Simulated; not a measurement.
# LiI (Lithium Iodide): levels of theory compared

We compute a comparison of 6 runs (UHF/STO-3G, BLYP/STO-3G, UB3LYP/STO-3G, r2SCAN0/STO-3G, CCSDT/STO-3G, CCSD/STO-3G) of LiI (Lithium Iodide). 

The calculation is run with an electronic-structure code.

35 further runs of the same task are left out: 4 that didn't finish, 31 set aside as unsound or not needed.

## Step 1: Starting point

LiI has 2 atoms, charge 0, and is taken as a singlet. SMILES: `[Li][I]`. The I2–Li1 distance was set to 3.588 Å, away from the relaxed value.

Bond lengths: Li1–I2 3.588 Å.

## Step 2: The energy at UHF/STO-3G (run 1)

Contents of in.yaml:

```yaml
crystal:
  periodic: [false, false, false]
  atoms:
    - symbol: Li
      position_ang: [0.000000, 0.000000, -1.195976]
    - symbol: I
      position_ang: [0.000000, 0.000000, 2.391924]
basis:
  gaussian:
    orbitals: STO-3G
magnetization:
  spin_polarized: true
hamiltonian:
  xc: hf
accuracy: high
```

The run is started by

```console
$ dft run in.yaml --threads 1 --pin off --max-ram 2610MiB --events-out events.jsonl --progress --plain --runs-dir runs
```

The program printed:

```text
Warning: RAYON_NUM_THREADS=1 ignored (pool sized by the plan → 1); use --threads N
Functional definition: HF
  name "HF"
  exchange = exact_x
  correlation = 0
389 factors; integrals over basis functions are off by at most 4.8e-9 eV
mean field evaluation 1: about -186614.3699 eV, gradient 5.8e0 eV
mean field evaluation 2: about -186614.3857 eV, gradient 5.8e0 eV
mean field evaluation 4: about -186615.8651 eV, gradient 5.0e-1 eV
mean field evaluation 8: about -186615.8708 eV, gradient 2.4e-3 eV
mean field evaluation 16: about -186615.8708 eV, gradient 2.1e-4 eV
mean field evaluation 32: about -186616.0563 eV, gradient 8.8e-6 eV
mean field evaluation 64: about -186615.6310 eV, gradient 1.8e0 eV
mean field evaluation 96: about -186614.9897 eV, gradient 2.8e0 eV
mean field evaluation 128: about -186607.0061 eV, gradient 5.1e0 eV
mean field evaluation 160: about -186615.8333 eV, gradient 1.6e-1 eV
mean field evaluation 192: about -186615.8708 eV, gradient 1.0e-5 eV
mean field -186616.05633910 eV, -6858.0135775557 hartree, gradient 2.6e-8 eV, S^2 0.571820; 7 other end points of the search recorded, 0 dependent functions left out
reference -186616.05633910 eV, -6858.0135775557 hartree; 28, 28 occupied and 4, 4 virtual orbitals, 389 factors
Total energy: -186616.05633910 eV, -6858.0135775557 hartree
```

It took 1.4 s on 1 thread of Arm Neoverse V2, shared host.

## Step 3: A single-point energy at BLYP/STO-3G (run 2)

Contents of input.yaml:

```yaml
crystal:
  periodic: [false, false, false]
  atoms:
    - {symbol: Li, position_ang: [0.000000, 0.000000, -1.195976]}
    - {symbol: I, position_ang: [0.000000, 0.000000, 2.391924]}
basis:
  gaussian:
    orbitals: STO-3G
hamiltonian:
  xc: {name: BLYP}
accuracy: high
```

The run is started by

```console
$ dft run input.yaml --threads 1 --pin off --max-ram 2610MiB --events-out events.jsonl --progress --plain --runs-dir runs
```

The program printed:

```text
Warning: RAYON_NUM_THREADS=1 ignored (pool sized by the plan → 1); use --threads N
Functional definition: BLYP
  name "BLYP"
  parameter beta = 0.0042
  parameter a = 0.04918
  parameter b = 0.132
  parameter c = 0.2533
  parameter d = 0.349
  exchange = b88_x(beta = beta)
  correlation = lyp_c(a = a, b = b, c = c, d = d)
389 factors; integrals over basis functions are off by at most 4.8e-9 eV
mean field evaluation 1: about -186671.2815 eV, gradient 8.4e0 eV
mean field evaluation 2: about -186568.4823 eV, gradient 8.9e1 eV
mean field evaluation 4: about -186672.4979 eV, gradient 3.7e0 eV
mean field evaluation 8: about -186672.5921 eV, gradient 1.1e0 eV
mean field evaluation 16: about -186672.6046 eV, gradient 1.9e-5 eV
mean field evaluation 32: about -186669.8810 eV, gradient 7.0e0 eV
mean field evaluation 64: about -186672.4990 eV, gradient 1.3e0 eV
mean field -186672.60461594 eV, -6860.0916883999 hartree, gradient 5.1e-8 eV, S^2 0.000000; 5 other end points of the search recorded, 0 dependent functions left out
reference -186672.60465591 eV, -6860.0916898689 hartree; 28, 28 occupied and 4, 4 virtual orbitals, 389 factors
Total energy: -186672.60465591 eV, -6860.0916898689 hartree
```

Wall time 2.6 s (1 thread of Arm Neoverse V2, shared host); peak memory 0.097 GiB.

Run 3 isn't shown in full; the table further down has it.

## Step 4: A single-point energy at r2SCAN0/STO-3G (run 4)

Contents of in.yaml:

```yaml
crystal:
  periodic: [false, false, false]
  atoms:
    - {symbol: Li, position_ang: [0.000000, 0.000000, -1.195976]}
    - {symbol: I, position_ang: [0.000000, 0.000000, 2.391924]}
basis:
  gaussian: {orbitals: STO-3G}
hamiltonian: {xc: {name: r2SCAN0}}
accuracy: high
```

The run is started by

```console
$ dft run in.yaml --threads 1 --pin off --max-ram 2610MiB --events-out events.jsonl --progress --plain --runs-dir runs
```

The program printed:

```text
Warning: RAYON_NUM_THREADS=1 ignored (pool sized by the plan → 1); use --threads N
Functional definition: r2SCAN0
  name "r2SCAN0"
  parameter a = 0.25
  parameter k0 = 0.174
  parameter k1 = 0.065
  parameter a1 = 4.9479
  exchange = (1 - a)*r2scan_x(k0 = k0, k1 = k1, a1 = a1) + a*exact_x
  correlation = r2scan_c
389 factors; integrals over basis functions are off by at most 4.8e-9 eV
mean field evaluation 1: about -186683.1795 eV, gradient 7.7e0 eV
mean field evaluation 2: about -186656.8778 eV, gradient 5.3e1 eV
mean field evaluation 4: about -186684.4715 eV, gradient 1.1e0 eV
mean field evaluation 8: about -186684.4789 eV, gradient 6.0e-2 eV
mean field evaluation 16: about -186684.4790 eV, gradient 1.1e-6 eV
mean field -186684.47895098 eV, -6860.5280621640 hartree, gradient 5.5e-8 eV, S^2 0.000000; 0 other end points of the search recorded, 0 dependent functions left out
reference -186684.47895153 eV, -6860.5280621842 hartree; 28, 28 occupied and 4, 4 virtual orbitals, 389 factors
Total energy: -186684.47895153 eV, -6860.5280621842 hartree
```

It took 5.1 s on 1 thread of Arm Neoverse V2, shared host; peak memory 0.14 GiB.

Run 5 isn't shown in full; the table further down has it.

## Step 5: A single-point energy at CCSD/STO-3G (run 6)

Contents of in.yaml:

```yaml
basis:
  gaussian: {orbitals: STO-3G}
crystal:
  periodic: [false, false, false]
  atoms:
    - {symbol: Li, position_ang: [0.000000, 0.000000, -1.195976]}
    - {symbol: I, position_ang: [0.000000, 0.000000, 2.391924]}
correlation: {method: ccsd, frozen_orbitals: {I: 18, Li: 0}}
accuracy: high
scf: {omitted_lower_state_checks: [cluster_reference, increment]}
```

The run is started by

```console
$ dft run in.yaml --threads 1 --pin off --max-ram 2610MiB --events-out events.jsonl --progress --plain --runs-dir runs
```

The program printed (excerpt; [...] marks lines left out):

```text
Warning: RAYON_NUM_THREADS=1 ignored (pool sized by the plan → 1); use --threads N
Functional definition: HF
  name "HF"
[...]
389 factors; integrals over basis functions are off by at most 4.8e-9 eV
[...]
mean field -186615.87076098 eV, -6858.0067576858 hartree, gradient 1.8e-8 eV, S^2 0.000000; 0 other end points of the search recorded, 0 dependent functions left out; unrestricted orbitals would lower it
18 core orbitals not correlated: weight in the atoms' cores, before any rotation towards them, 1.000 or more for the frozen orbitals, at most 0.000 for the correlated occupied ones
reference -186615.87076098 eV, -6858.0067576858 hartree; 10, 10 occupied and 4, 4 virtual orbitals, 389 factors
second order -0.41803293 eV of doubles, -0.00000000 eV of singles
cycle   1  -0.49900019 eV  change   -8.1e-2 eV  update   1.0e-1
[...]
cycle  25  -0.69059976 eV  change   6.9e-10 eV  update  4.7e-10
Total energy: -186616.56136074 eV, -6858.0321367589 hartree
Checks for a lower state left out: cluster_reference, increment
```

Run time: 0.36 s. Hardware: 1 thread of Arm Neoverse V2, shared host.

## Step 6: The series

```csv
run,level,frozen core orbitals,energy (Eh),wall time
1,UHF/STO-3G,–,-6858.013578,1.4 s
2,BLYP/STO-3G,–,-6860.091690,2.6 s
3,UB3LYP/STO-3G,–,-6860.236554,12 s
4,r2SCAN0/STO-3G,–,-6860.528062,5.1 s
5,CCSDT/STO-3G,18,-6858.034448,0.72 s
6,CCSD/STO-3G,18,-6858.032137,0.36 s
```

## Step 7: What came out

| quantity | value |
| --- | --- |
| run 6: total energy | -6858.03214 Eh |
| run 6: correlation energy (18 core orbitals frozen) | -25.4 mEh |
| run 6: T1 diagnostic | 0.031 |

In words: Below the UHF energy at the same shape and in the same basis (STO-3G): CCSDT -20.9 mEh; CCSD -18.6 mEh. Some of these start from another determinant than that one, so these aren't their correlation energies. Totals of different functionals can't be ranked against each other. In run 6 the T1 diagnostic is large, so a single reference may not serve. In runs 5, 6 the log says that unrestricted orbitals would lower the reference, so the values rest on an unstable closed-shell determinant (other closed-shell runs at this shape may share the fault). In runs 1, 2, 3, 4, 5, 6 the basis is minimal, so the values are rough. In runs 1, 2, 3, 4, 5, 6 relativity is left out where basis or elements ask for it. Spin contamination of the reference: run 1 ⟨S²⟩ = 0.57. All runs together took 23 s, the longest 12 s.
